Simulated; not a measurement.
# BeCd2F3: what a guessed cell relaxes into, part 3 of 4

Where does this trial cell of BeCd2F3 go when cell and atoms are let free?

DFT PBE, scalar-relativistic, plane waves, PAW.

## Step 6: Relaxation on the finer mesh

The end of the coarse run is made exact in the group found at a tolerance of 0.06 Å and reduced to its primitive cell.

The input, input.yaml:

```yaml
crystal:
  lattice:
    - [2.8235783056, 0.0, 0.0]
    - [-1.4117891528, 2.4452905422, 0.0]
    - [0.0, 0.0, 13.7197630324]
  atoms:
    - { symbol: Be, position: [0.0, 0.0, 0.5] }
    - { symbol: Cd, position: [0.0, 0.0, 0.8567659691] }
    - { symbol: Cd, position: [0.0, 0.0, 0.1432340309] }
    - { symbol: F, position: [0.3333333333, 0.6666666667, 0.0] }
    - { symbol: F, position: [0.3333333333, 0.6666666667, 0.4226034697] }
    - { symbol: F, position: [0.3333333333, 0.6666666667, 0.5773965303] }
basis:
  ecutwfc: 420
kpoints:
  mp_grid: { grid: [18, 18, 4] }
hamiltonian:
  xc: pbe
scf:
  occupations: { method: gaussian, width: 0.1 }
output:
  forces: true
  stress: true
  eigenvalues: true
relax:
  adjacent_minimum: "off"
  f_tol: 0.01
  max_steps: 80
  cell: { stress_tol: 0.05 }
```

The run is started by

```
$ dft run input.yaml --threads 1 --pin off --max-ram 2560MiB --backend cpu --events-out ev --progress --plain --runs-dir out
```

The program printed:

```text
Warning: RAYON_NUM_THREADS=1 ignored (pool sized by the plan → 1); use --threads N
Engine: dft, x86_64-unknown-linux-gnu
Pseudopotentials: kind: paw
Pseudopotential: Be, paw, valence charge 2, recommended cutoff 420 eV (normal), Be.paw
Pseudopotential: Cd, paw, valence charge 20, recommended cutoff 420 eV (normal), Cd.paw
Pseudopotential: F, paw, valence charge 7, recommended cutoff 420 eV (normal), F.paw
Functional definition: PBE
  parameter kappa = 0.804
  parameter beta = 0.06672455060314922
  exchange = pbe_x(kappa = kappa, mu = beta*pi^2/3)
  correlation = pbe_c(beta = beta)
Crystal: 6 atoms, lattice volume = 94.728 Å³
Basis set: ecut = 420 eV, 1857 PW (Γ), exchange–correlation on 40×40×192 points (8 copies of the dense FFT grid, shifted against one another)
Bands: 38, of which v1, the nominal top of the filled ones, is band 32 counted from 1 (31 counted from 0)
Symmetry: 12 space group operations
Space group: P-6m2 (ITA 187), of the structure as read, at distance tolerance 4.6e-5 Å
k-points: 111 of 1296 (time reversal used)
Non-local potential: Be, projectors of the file, l = 0: 2, l = 1: 2, l = 2: 1
Non-local potential: Cd, projectors of the file, l = 0: 3, l = 1: 2, l = 2: 2, l = 3: 1
Non-local potential: F, projectors of the file, l = 0: 2, l = 1: 2, l = 2: 1
PAW form: soft (Blöchl's): semilocal exchange-correlation on the pseudo side does not see the compensation charge
PAW one-centre angular grid: Be, 110 points (default); XC on 64 Gauss nodes
PAW one-centre angular grid: Cd, 590 points (default); XC on 64 Gauss nodes
PAW one-centre angular grid: F, 110 points (default); XC on 64 Gauss nodes
Initial density: superposition of atomic densities (neutral atoms: chi_scale 0, normalization atom), corrected by the library's trained network
Initial wavefunctions: pseudopotential atomic-orbital guess
Functional: x = pbe(κ = 0.804, μ = 0.2195149727645171), c = pbe(β = 0.06672455060314922)
SCF iter   1: F=—  HF=-19027.923581 eV  |F-HF|=—  |Δ(HF+E_count)|=         —  Δρ=5.43e-3  dr2=7.44e-2  ethr=1.77e-3  ⟨swp⟩=6.7  Hψ=17706  notcnv=0
preconditioner: auto → LDOS  [metal: Δε(μ)=0.066 eV  Ē_g=14.227 eV  σ=0.100 eV  W_gap=0.35  n_scr=10 (ndim 8)  ℏωp=26.2 eV  f_vac=0.197  D(μ)=1.27/eV (n_scr^D=6)  β→1.0]
SCF iter   2: F=—  HF=-19027.930954 eV  |F-HF|=—  |Δ(HF+E_count)|=   7.37e-3  Δρ=9.72e-3  dr2=3.15e-1  ethr=1.18e-4  ⟨swp⟩=2.0  Hψ=8236  notcnv=0  defer=200
SCF iter   3: F=—  HF=-19027.900630 eV  |F-HF|=—  |Δ(HF+E_count)|=   3.03e-2  Δρ=2.17e-3  dr2=2.86e-2  ethr=1.18e-4  ⟨swp⟩=2.0  Hψ=7848  notcnv=0  defer=120
SCF iter   4: F=—  HF=-19027.895841 eV  |F-HF|=—  |Δ(HF+E_count)|=   4.79e-3  Δρ=1.96e-3  dr2=1.49e-2  ethr=4.54e-5  ⟨swp⟩=1.0  Hψ=5110  notcnv=0  defer=103
SCF iter   5: F=—  HF=-19027.892411 eV  |F-HF|=—  |Δ(HF+E_count)|=   3.43e-3  Δρ=4.18e-4  dr2=1.49e-3  ethr=2.36e-5  ⟨swp⟩=1.9  Hψ=4288  notcnv=0  defer=103
SCF iter   6: F=—  HF=-19027.892331 eV  |F-HF|=—  |Δ(HF+E_count)|=   8.02e-5  Δρ=3.00e-4  dr2=1.10e-3  ethr=2.37e-6  ⟨swp⟩=1.1  Hψ=5111  notcnv=0  defer=148
SCF iter   7: F=—  HF=-19027.892223 eV  |F-HF|=—  |Δ(HF+E_count)|=   1.08e-4  Δρ=1.43e-4  dr2=2.34e-4  ethr=1.74e-6  ⟨swp⟩=1.0  Hψ=4031  notcnv=0  defer=148
SCF iter   8: F=—  HF=-19027.892197 eV  |F-HF|=—  |Δ(HF+E_count)|=   2.62e-5  Δρ=2.90e-5  dr2=7.86e-6  ethr=3.71e-7  ⟨swp⟩=1.0  Hψ=4025  notcnv=0  defer=148
SCF iter   9: F=—  HF=-19027.892023 eV  |F-HF|=—  |Δ(HF+E_count)|=   1.73e-4  Δρ=1.02e-5  dr2=5.14e-7  ethr=1.25e-8  ⟨swp⟩=2.0  Hψ=6316  notcnv=0  defer=148
SCF iter  10: F=—  HF=-19027.892023 eV  |F-HF|=—  |Δ(HF+E_count)|=   2.35e-8  Δρ=4.17e-6  dr2=1.24e-7  ethr=8.15e-10  ⟨swp⟩=1.1  Hψ=4032  notcnv=0  defer=148
SCF iter  11: F=-19027.892023 eV  HF=-19027.892023 eV  |F-HF|=8.70e-9  |Δ(HF+E_count)|=   7.17e-9  Δρ=1.39e-6  dr2=9.59e-9  ethr=1.59e-10  ⟨swp⟩=9.0  Hψ=13774  notcnv=0
SCF 1 converged in 11 iterations: F = -19027.892023 eV  dr2 = 9.59e-9
relax step   1: F+E_penalty+E_count = -19027.89202309 eV  Δ(F+E_penalty+E_count) = +0.000e0 eV  max|allowed force component| = 2.677e-2 eV/Å  Δτ_max = 0.0000 Å  P = -0.473 GPa  Ω = 94.728 Å³  (11 SCF iters, dr2 threshold 1.00e-7 eV, accepted)
Crystal: 6 atoms, lattice volume = 94.630 Å³
Basis set: ecut = 420 eV, 1871 PW (Γ), exchange–correlation on 40×40×192 points (8 copies of the dense FFT grid, shifted against one another)
Initial density: handed on by an earlier stage of this run
Initial wavefunctions: those handed on with the density
iter 1 solved again at ethr=7.89e-5 eV; its pass at ethr=3.10e-3 eV (dr2=4.97e-2 eV) is discarded
SCF iter   1: F=—  HF=-19027.904461 eV  |F-HF|=—  |Δ(HF+E_count)|=         —  Δρ=3.15e-3  dr2=4.99e-2  ethr=7.89e-5  ⟨swp⟩=1.0  Hψ=18483  notcnv=0
preconditioner: auto → LDOS  [metal: Δε(μ)=0.039 eV  Ē_g=14.215 eV  σ=0.100 eV  W_gap=0.21  n_scr=10 (ndim 8)  ℏωp=26.2 eV  f_vac=0.201  D(μ)=1.31/eV (n_scr^D=6)  β→1.0]
SCF iter   2: F=—  HF=-19027.910991 eV  |F-HF|=—  |Δ(HF+E_count)|=   6.53e-3  Δρ=4.31e-3  dr2=1.39e-1  ethr=7.89e-5  ⟨swp⟩=2.2  Hψ=8885  notcnv=0  defer=36  recentre
SCF iter   3: F=—  HF=-19027.895708 eV  |F-HF|=—  |Δ(HF+E_count)|=   1.53e-2  Δρ=9.65e-4  dr2=6.20e-3  ethr=7.89e-5  ⟨swp⟩=2.0  Hψ=6538  notcnv=0  defer=50
SCF iter   4: F=—  HF=-19027.894956 eV  |F-HF|=—  |Δ(HF+E_count)|=   7.52e-4  Δρ=3.04e-4  dr2=3.05e-4  ethr=9.85e-6  ⟨swp⟩=1.2  Hψ=4433  notcnv=0  defer=71
SCF iter   5: F=—  HF=-19027.894774 eV  |F-HF|=—  |Δ(HF+E_count)|=   1.82e-4  Δρ=1.53e-4  dr2=7.41e-5  ethr=4.84e-7  ⟨swp⟩=2.0  Hψ=6108  notcnv=0  defer=71
SCF iter   6: F=—  HF=-19027.894771 eV  |F-HF|=—  |Δ(HF+E_count)|=   3.57e-6  Δρ=7.63e-5  dr2=2.69e-5  ethr=1.18e-7  ⟨swp⟩=2.0  Hψ=5396  notcnv=0  defer=74
SCF iter   7: F=—  HF=-19027.894768 eV  |F-HF|=—  |Δ(HF+E_count)|=   2.39e-6  Δρ=1.84e-5  dr2=2.49e-6  ethr=4.27e-8  ⟨swp⟩=1.5  Hψ=4081  notcnv=0  defer=74
SCF iter   8: F=-19027.894768 eV  HF=-19027.894768 eV  |F-HF|=2.45e-8  |Δ(HF+E_count)|=   2.78e-7  Δρ=4.08e-6  dr2=3.49e-8  ethr=9.52e-10  ⟨swp⟩=8.6  Hψ=16446  notcnv=0
SCF 2 converged in 8 iterations: F = -19027.894768 eV  dr2 = 3.49e-8
relax step   2: F+E_penalty+E_count = -19027.89476795 eV  Δ(F+E_penalty+E_count) = -2.745e-3 eV  max|allowed force component| = 1.176e-1 eV/Å  Δτ_max = 0.0120 Å  P = -0.003 GPa  Ω = 94.630 Å³  energy of the carried Pulay correction = +2.476e-4 eV  (8 SCF iters, dr2 threshold 6.00e-7 eV, accepted)
Crystal: 6 atoms, lattice volume = 95.183 Å³
Basis set: ecut = 420 eV, 1883 PW (Γ), exchange–correlation on 40×40×192 points (8 copies of the dense FFT grid, shifted against one another)
iter 1 solved again at ethr=3.52e-5 eV; its pass at ethr=3.10e-3 eV (dr2=2.22e-2 eV) is discarded
SCF iter   1: F=—  HF=-19027.899725 eV  |F-HF|=—  |Δ(HF+E_count)|=         —  Δρ=3.24e-3  dr2=2.23e-2  ethr=3.52e-5  ⟨swp⟩=1.2  Hψ=17659  notcnv=0
preconditioner: auto → LDOS  [metal: Δε(μ)=0.019 eV  Ē_g=14.179 eV  σ=0.100 eV  W_gap=0.11  n_scr=10 (ndim 8)  ℏωp=26.1 eV  f_vac=0.208  D(μ)=1.46/eV (n_scr^D=6)  β→1.0]
SCF iter   2: F=—  HF=-19027.898446 eV  |F-HF|=—  |Δ(HF+E_count)|=   1.28e-3  Δρ=3.61e-3  dr2=1.61e-2  ethr=3.52e-5  ⟨swp⟩=2.0  Hψ=7078  notcnv=0
SCF iter   3: F=—  HF=-19027.894489 eV  |F-HF|=—  |Δ(HF+E_count)|=   3.96e-3  Δρ=5.33e-4  dr2=1.67e-4  ethr=2.55e-5  ⟨swp⟩=2.0  Hψ=6398  notcnv=0
SCF iter   4: F=—  HF=-19027.894400 eV  |F-HF|=—  |Δ(HF+E_count)|=   8.85e-5  Δρ=3.13e-4  dr2=8.27e-5  ethr=2.65e-7  ⟨swp⟩=2.0  Hψ=6830  notcnv=0
SCF iter   5: F=—  HF=-19027.894398 eV  |F-HF|=—  |Δ(HF+E_count)|=   2.42e-6  Δρ=1.07e-4  dr2=7.11e-6  ethr=1.31e-7  ⟨swp⟩=2.2  Hψ=6752  notcnv=0
SCF iter   6: F=-19027.894398 eV  HF=-19027.894398 eV  |F-HF|=2.88e-7  |Δ(HF+E_count)|=   2.31e-7  Δρ=2.54e-5  dr2=2.86e-7  ethr=9.52e-10  ⟨swp⟩=4.0  Hψ=18929  notcnv=0
SCF 3 converged in 6 iterations: F = -19027.894398 eV  dr2 = 2.86e-7
relax step   3: F+E_penalty+E_count = -19027.89439833 eV  Δ(F+E_penalty+E_count) = +3.696e-4 eV  max|allowed force component| = 1.775e-2 eV/Å  Δτ_max = 0.0131 Å  P = +0.070 GPa  Ω = 95.183 Å³  energy of the carried Pulay correction = -1.147e-3 eV  (6 SCF iters, dr2 threshold 6.00e-7 eV, accepted)
[... from here on, the SCF cycles and remarks between the steps are left out ...]
relax step   4: F+E_penalty+E_count = -19027.89344357 eV  Δ(F+E_penalty+E_count) = +9.548e-4 eV  max|allowed force component| = 1.212e-2 eV/Å  Δτ_max = 0.0065 Å  P = +0.008 GPa  Ω = 95.619 Å³  energy of the carried Pulay correction = -2.239e-3 eV  (7 SCF iters, dr2 threshold 1.97e-8 eV, accepted)
relax step   5: F+E_penalty+E_count = -19027.89338561 eV  Δ(F+E_penalty+E_count) = +5.796e-5 eV  max|allowed force component| = 1.782e-3 eV/Å  Δτ_max = 0.0013 Å  P = +0.006 GPa  Ω = 95.645 Å³  energy of the carried Pulay correction = -2.306e-3 eV  (6 SCF iters, dr2 threshold 9.17e-9 eV, accepted)
relax step   6: F+E_penalty+E_count = -19027.89679900 eV  Δ(F+E_penalty+E_count) = -3.413e-3 eV  max|allowed force component| = 1.570e-3 eV/Å  Δτ_max = 0.0000 Å  P = +0.070 GPa  Ω = 95.645 Å³  stress off target by 1.94e-1 GPa  SCF on the basis re-selected at this cell (its energy is not comparable with the rows above)  (7 SCF iters)
relax step   7: F+E_penalty+E_count = -19027.89622170 eV  Δ(F+E_penalty+E_count) = +5.773e-4 eV  max|allowed force component| = 1.723e-3 eV/Å  Δτ_max = 0.0069 Å  P = +0.052 GPa  Ω = 96.008 Å³  energy of the carried Pulay correction = -9.529e-4 eV  (7 SCF iters, dr2 threshold 9.44e-8 eV, accepted)
relax step   8: F+E_penalty+E_count = -19027.89372592 eV  Δ(F+E_penalty+E_count) = +2.496e-3 eV  max|allowed force component| = 4.204e-3 eV/Å  Δτ_max = 0.0211 Å  P = +0.008 GPa  Ω = 97.067 Å³  energy of the carried Pulay correction = -3.873e-3 eV  (8 SCF iters, dr2 threshold 3.71e-8 eV, accepted)
relax step   9: F+E_penalty+E_count = -19027.89806217 eV  Δ(F+E_penalty+E_count) = -4.336e-3 eV  max|allowed force component| = 3.046e-3 eV/Å  Δτ_max = 0.0000 Å  P = +0.041 GPa  Ω = 97.067 Å³  stress off target by 1.18e-1 GPa  SCF on the basis re-selected at this cell (its energy is not comparable with the rows above)  (7 SCF iters)
relax step  10: F+E_penalty+E_count = -19027.89645898 eV  Δ(F+E_penalty+E_count) = +1.603e-3 eV  max|allowed force component| = 3.039e-3 eV/Å  Δτ_max = 0.0139 Å  P = +0.020 GPa  Ω = 97.784 Å³  energy of the carried Pulay correction = -1.878e-3 eV  (7 SCF iters, dr2 threshold 3.46e-8 eV, accepted)
relax step  11: F+E_penalty+E_count = -19027.89579832 eV  Δ(F+E_penalty+E_count) = +6.607e-4 eV  max|allowed force component| = 9.438e-4 eV/Å  Δτ_max = 0.0045 Å  P = +0.003 GPa  Ω = 98.032 Å³  energy of the carried Pulay correction = -2.556e-3 eV  (9 SCF iters, accepted)
relax step  12: F+E_penalty+E_count = -19027.89855655 eV  Δ(F+E_penalty+E_count) = -2.758e-3 eV  max|allowed force component| = 5.990e-4 eV/Å  Δτ_max = 0.0000 Å  P = +0.016 GPa  Ω = 98.032 Å³  stress off target by 5.94e-2 GPa  SCF on the basis re-selected at this cell (its energy is not comparable with the rows above)  (7 SCF iters)
relax step  13: F+E_penalty+E_count = -19027.89786981 eV  Δ(F+E_penalty+E_count) = +6.867e-4 eV  max|allowed force component| = 1.178e-3 eV/Å  Δτ_max = 0.0056 Å  P = +0.005 GPa  Ω = 98.334 Å³  energy of the carried Pulay correction = -7.645e-4 eV  (7 SCF iters, dr2 threshold 8.82e-9 eV, accepted)
relax step  14: F+E_penalty+E_count = -19027.89705595 eV  Δ(F+E_penalty+E_count) = +8.139e-4 eV  max|allowed force component| = 2.543e-3 eV/Å  Δτ_max = 0.0065 Å  P = +0.005 GPa  Ω = 98.655 Å³  energy of the carried Pulay correction = -1.601e-3 eV  (10 SCF iters, accepted)
relax step  15: F+E_penalty+E_count = -19027.89873529 eV  Δ(F+E_penalty+E_count) = -1.679e-3 eV  max|allowed force component| = 2.551e-3 eV/Å  Δτ_max = 0.0000 Å  P = +0.013 GPa  Ω = 98.655 Å³  stress off target by 5.41e-2 GPa  SCF on the basis re-selected at this cell (its energy is not comparable with the rows above)  (7 SCF iters)
relax step  16: F+E_penalty+E_count = -19027.89837452 eV  Δ(F+E_penalty+E_count) = +3.608e-4 eV  max|allowed force component| = 5.674e-4 eV/Å  Δτ_max = 0.0026 Å  P = +0.004 GPa  Ω = 98.809 Å³  energy of the carried Pulay correction = -3.871e-4 eV  (7 SCF iters, dr2 threshold 7.31e-9 eV, accepted)
relax step  17: F+E_penalty+E_count = -19027.89779750 eV  Δ(F+E_penalty+E_count) = +5.770e-4 eV  max|allowed force component| = 1.955e-3 eV/Å  Δτ_max = 0.0045 Å  P = +0.000 GPa  Ω = 99.040 Å³  energy of the carried Pulay correction = -9.744e-4 eV  (9 SCF iters, accepted)
iter 1 solved again at ethr=1.32e-6 eV; its pass at ethr=3.10e-3 eV (dr2=8.30e-4 eV) is discarded
SCF iter   1: F=—  HF=-19027.898964 eV  |F-HF|=—  |Δ(HF+E_count)|=         —  Δρ=4.27e-5  dr2=2.44e-7  ethr=1.32e-6  ⟨swp⟩=2.6  Hψ=27103  notcnv=0
eigensolver tolerance schedule: the retry pair's looser diagonalisation over-reported the residual by 3403.11 of it (diagonalisation noise at an unbounded share of the residual, at the tolerance the schedule requests for it); recorded, not acted on — ethr = c·dr2/N_el stays at c = 1.0e-1
preconditioner: auto → LDOS  [metal: Δε(μ)=0.037 eV  Ē_g=14.115 eV  σ=0.100 eV  W_gap=0.21  n_scr=10 (ndim 8)  ℏωp=25.6 eV  f_vac=0.234  D(μ)=1.46/eV (n_scr^D=6)  β→1.0]
SCF iter   2: F=—  HF=-19027.898799 eV  |F-HF|=—  |Δ(HF+E_count)|=   1.65e-4  Δρ=2.49e-5  dr2=3.47e-7  ethr=3.87e-10  ⟨swp⟩=3.0  Hψ=9125  notcnv=0
SCF iter   3: F=—  HF=-19027.898799 eV  |F-HF|=—  |Δ(HF+E_count)|=   1.29e-7  Δρ=7.58e-6  dr2=2.74e-8  ethr=3.87e-10  ⟨swp⟩=2.0  Hψ=6771  notcnv=0
SCF iter   4: F=—  HF=-19027.898799 eV  |F-HF|=—  |Δ(HF+E_count)|=   5.33e-8  Δρ=1.43e-6  dr2=1.03e-9  ethr=4.34e-11  ⟨swp⟩=2.0  Hψ=6390  notcnv=0
SCF iter   5: F=—  HF=-19027.898799 eV  |F-HF|=—  |Δ(HF+E_count)|=   3.14e-9  Δρ=6.07e-7  dr2=2.54e-10  ethr=1.63e-12  ⟨swp⟩=2.0  Hψ=6831  notcnv=0
SCF iter   6: F=-19027.898799 eV  HF=-19027.898799 eV  |F-HF|=7.28e-12  |Δ(HF+E_count)|=  7.28e-12  Δρ=1.48e-7  dr2=3.09e-11  ethr=1.00e-12  ⟨swp⟩=3.3  Hψ=15603  notcnv=0
SCF 18 converged in 6 iterations: F = -19027.898799 eV  dr2 = 3.09e-11
relax step  18: F+E_penalty+E_count = -19027.89879926 eV  Δ(F+E_penalty+E_count) = -1.002e-3 eV  max|allowed force component| = 1.744e-3 eV/Å  Δτ_max = 0.0000 Å  P = +0.005 GPa  Ω = 99.040 Å³  stress off target by 2.92e-2 GPa  SCF on the basis re-selected at this cell (its energy is not comparable with the rows above)  (6 SCF iters)
basis re-selected at this cell: Δ(F+E_penalty+E_count) = -1.002e-3 eV, ΔP = +0.004 GPa vs the last step (what re-selecting the basis moved, of the pressure what is left beyond the Pulay correction that the steps carried, after the strain that the cell walked since its last selection, with what the two solves' SCF thresholds leave and, on support functions, any second-order correction that the steps lacked; it is no measure of the basis error at this ecutwfc). This SCF's stress stands 2.92e-2 GPa from its target on what of the cell is left free (relax.cell.stress_tol is 5.00e-2 GPa) and its largest allowed force component is 1.74e-3 eV/Å (relax.f_tol is 1.00e-2 eV/Å): within both
SCF converged after 6 iterations
Free energy (F): -19027.898799 eV
Harris-Foulkes:  -19027.898799 eV  (|F-HF|=7.28e-12)
Internal energy: -19027.891505 eV  (E = F + TS)
E sigma→0 (E₀):  -19027.895152 eV
Entropy (-TS):   -0.007294 eV (-1.216 meV/atom)
Fermi energy:    7.775857 eV
--- Per-component energies (eV) ---
  E_band       = -1135.853558
  E_kinetic    = 1646.130011
  E_local      = -15937.852414  (includes V_loc(G=0)·N_el)
  E_nonlocal   = 287.954027
  E_hartree    = 7457.111659
  E_xc         = -612.021378
  E_vxc        = -770.207201  (∫ρ·V_xc dr)
  E_paw        = -8824.714631  (= ΣΔE_a)
  E_vpaw       = -1276.107861  (= ΣTr[D̂ρ^β])
  E_aug_tail   = 0.006177  (compensation charges beyond the density's cutoff)
  E_ewald      = -3044.504956
  E_smearing   = -0.007294  (= −TS)
  E_closure    = -0.000000  (closes the sum)
  Σ components = -19027.898799   (vs F -19027.898799, Δ=0.00e0)
--- Forces (eV/Å), atoms counted from 1 ---
  atom   1  Be    -0.00000000     0.00000000     0.00000000
  atom   2  Cd    -0.00000000     0.00000000    -0.00080960
  atom   3  Cd    -0.00000000     0.00000000     0.00080960
  atom   4  F      0.00000000    -0.00000000     0.00000000
  atom   5  F      0.00000000     0.00000000    -0.00174449
  atom   6  F      0.00000000     0.00000000     0.00174449
  max |Σ_I F_I| component: 3.59e-17 eV/Å
--- Stress (GPa, compression-positive) ---
       -0.007646      -0.000000       0.000000
       -0.000000      -0.007646       0.000000
        0.000000       0.000000       0.029217
  P = ⅓ Tr σ = 0.0046 GPa (0.046 kbar)
--- Band table (eV; the first three rows and the last of 111) ---
  k-point 0: bands = ["-94.9024", "-94.9024", "-55.9393", "-55.9393", "-55.9392", "-55.9392", "-55.8918", "-55.8914", "-19.3118", "-18.1801", "-15.1547", "-2.0697", "-2.0033", "-1.7012", "-1.2438", "-1.2438", "-1.2302", "-1.2302", "-0.2347", "-0.2347", "-0.2063", "-0.2063", "0.3998", "0.6754", "0.6754", "1.4560", "1.4560", "1.7317", "2.0088", "4.2663", "4.9601", "4.9601", "7.6693", "9.0153", "10.3063", "11.6366", "14.2356", "15.6996"]
  k-point 1: bands = ["-94.9024", "-94.9024", "-55.9393", "-55.9393", "-55.9392", "-55.9392", "-55.8918", "-55.8914", "-19.3118", "-18.1801", "-15.1547", "-2.0697", "-2.0033", "-1.7011", "-1.2438", "-1.2438", "-1.2302", "-1.2302", "-0.2347", "-0.2347", "-0.2062", "-0.2062", "0.4021", "0.6754", "0.6754", "1.4562", "1.4562", "1.7024", "2.0406", "4.2575", "4.9603", "4.9603", "7.7100", "8.9024", "10.5215", "11.4338", "14.4567", "15.5121"]
  k-point 2: bands = ["-94.9024", "-94.9024", "-55.9393", "-55.9393", "-55.9392", "-55.9392", "-55.8918", "-55.8914", "-19.3118", "-18.1801", "-15.1547", "-2.0697", "-2.0033", "-1.7007", "-1.2437", "-1.2437", "-1.2302", "-1.2302", "-0.2347", "-0.2347", "-0.2062", "-0.2062", "0.4045", "0.6754", "0.6754", "1.4564", "1.4564", "1.6777", "2.0679", "4.2489", "4.9604", "4.9604", "7.7553", "8.7977", "10.9145", "11.0469", "14.8302", "15.1434"]
  k-point 110: bands = ["-94.8909", "-94.8909", "-56.0162", "-56.0162", "-56.0162", "-56.0162", "-55.8780", "-55.8778", "-18.7146", "-17.6443", "-14.6008", "-1.7553", "-1.4811", "-1.2844", "-1.1483", "-1.0066", "-1.0058", "-1.0054", "-0.9993", "-0.9563", "-0.8914", "-0.8273", "-0.5359", "-0.4677", "-0.3290", "0.0839", "2.2229", "3.1755", "3.4676", "3.7958", "11.0987", "11.1559", "11.4483", "11.4603", "11.5136", "11.8309", "12.1130", "13.5336"]
--- Relaxed structure (13 steps of the walk, 13 accepted, 5 SCFs on fresh bases) ---
  F+E_penalty+E_count = -19027.89879926 eV   max|allowed force component| = 1.744e-3 eV/Å   (the final SCF, on the basis selected at the relaxed cell)
  cell:  # Å, volume = 99.0401 Å³
    - [2.8111132846678877, -9.543433920585728e-34, 0.0]
    - [-1.4055566423339438, 2.434495517438307, 0.0]
    - [0.0, 0.0, 14.471834657051843]
  atoms:
    - { symbol: Be, position: [0.0, -2.7755575615628957e-17, 0.5] }
    - { symbol: Cd, position: [1.232595164407831e-32, -2.7755575615628877e-17, 0.8639333869843403] }
    - { symbol: Cd, position: [1.0785207688568521e-32, -2.775557561562889e-17, 0.13606661301565962] }
    - { symbol: F, position: [0.33333333333333337, 0.6666666666666667, 2.1073292493951473e-20] }
    - { symbol: F, position: [0.33333333333333337, 0.6666666666666667, 0.4267493481130522] }
    - { symbol: F, position: [0.33333333333333337, 0.6666666666666667, 0.5732506518869479] }
```

Wall time 6.2 min (1 thread of AMD EPYC 9R14 (Zen 4), shared host); peak memory 0.61 GiB.

Relaxation path:

```
step  energy from step 1 (eV/cell)  largest force component (eV/Å)  pressure (GPa)  volume (Å³)
   1                        0.0000                          0.0268           -0.47        94.73
   2                       -0.0027                          0.1176            0.00        94.63
   3                       -0.0024                          0.0178            0.07        95.18
   4                       -0.0014                          0.0121            0.01        95.62
   5                       -0.0014                          0.0018            0.01        95.65
   6                       -0.0048                          0.0016            0.07        95.65
   7                       -0.0042                          0.0017            0.05        96.01
   8                       -0.0017                          0.0042            0.01        97.07
   9                       -0.0060                          0.0030            0.04        97.07
  10                       -0.0044                          0.0030            0.02        97.78
  11                       -0.0038                          0.0009            0.00        98.03
  12                       -0.0065                          0.0006            0.02        98.03
  13                       -0.0058                          0.0012            0.01        98.33
  14                       -0.0050                          0.0025            0.01        98.65
  15                       -0.0067                          0.0026            0.01        98.65
  16                       -0.0064                          0.0006            0.00        98.81
  17                       -0.0058                          0.0020            0.00        99.04
  18                       -0.0068                          0.0017            0.00        99.04
```

Step 1 is the start. Steps 6, 9, 12, 15, 18 each repeat the geometry before them on a plane-wave basis chosen anew, so the energy can jump there without any move. The walk judges its steps with a correction for the finite basis (Pulay term) that this column leaves out, so accepted steps can climb here and lower ones be refused.

|  | before | after | change |
| --- | --- | --- | --- |
| a (Å) | 2.824 | 2.811 | -0.4 % |
| b (Å) | 2.824 | 2.811 | -0.4 % |
| c (Å) | 13.720 | 14.472 | +5.5 % |
| volume (Å³/atom) | 15.79 | 16.51 | +4.6 % |
| shortest distance (Å) | 1.946 | 1.939 | -0.4 % |
| space group (0.01 Å) | P-6m2 | P-6m2 | same |

The run keeps the 12 symmetry operations of the start, so it could not have lowered the symmetry.

(Continued in part 4 of 4.)
